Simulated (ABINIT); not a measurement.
Here is an ABINIT 10.8.3 (patched build) calculation.

Contents of run.abi:

```
pp_dirpath "./"
pseudos "As.LDA_PW-JTH.xml, S.LDA_PW-JTH.xml"

acell 3.64941845 3.6494184553 5.91358437 Angstrom
rprim
     1.0000000000     0.0000000000     0.0000000000
    -0.5000000006     0.8660254034     0.0000000000
     0.0000000000     0.0000000000     1.0000000000
ntypat 2
znucl 33 16
natom 3
typat 1 2 2
chkprim 0
chksymtnons 0
tolsym 1.0e-6
xred
            0.0            0.0            0.0
            1/3            2/3            1/4
            2/3            1/3            3/4

ecut 20.0
pawecutdg 40.0
ecutsm 0.5

kptopt 1
ngkpt 6 6 4
nshiftk 1
shiftk 0.0 0.0 0.0

ixc 7

nband 18
occopt 3
tsmear 0.05 eV

nstep 80
tolvrs 1.0e-10

iomode 3
prteig 0
prtebands 0
prtwf 0
prtden 0

ionmov 2
optcell 2
ntime 50
tolmxf 2.0e-5
dilatmx 1.08
```

Potentials or basis: JTH PAW LDA v2.0.

The run is started by

```console
$ abinit run.abi > log 2>&1
```

Problem. Predict the space group after relaxing (to 0.05 Å).

Solution. P-3m1 (No. 164).

Problem. Predict the relaxed cell.

Solution. a = 3.397 Å, b = 3.397 Å, c = 5.735 Å, α = 90.00°, β = 90.00°, γ = 120.00°.

Problem. Predict the band gap on the k mesh.

Solution. None (metal or under the smearing width).

Problem. What does it give for the relaxed volume?

Solution. 19.10 Å³/atom.

Step by step:
```csv
step,energy change (eV),largest force (eV/Å),pressure (GPa),volume (Å³)
1,0.0000,0.7401,-9.74,68.21
2,-0.1290,0.5430,-8.25,66.19
3,-0.3456,0.7715,3.00,57.29
4,-0.3702,0.3538,-0.48,59.22
5,-0.3775,0.3077,-0.45,59.06
6,-0.3949,0.0086,-0.02,58.02
7,-0.3955,0.0422,-0.10,58.16
8,-0.3956,0.0398,-0.09,58.14
9,-0.3973,0.0021,0.01,57.45
10,-0.3974,0.0023,0.01,57.30
11,-0.3974,0.0007,0.00,57.30
12,-0.3974,0.0001,0.00,57.30
```

Caveat: the volume moved by over 15 %.

The LDA cell relaxation behind this (3 atoms in its input) took 6.3 min of wall time on one thread of Arm Neoverse V1. The host was shared, so the time is rough.
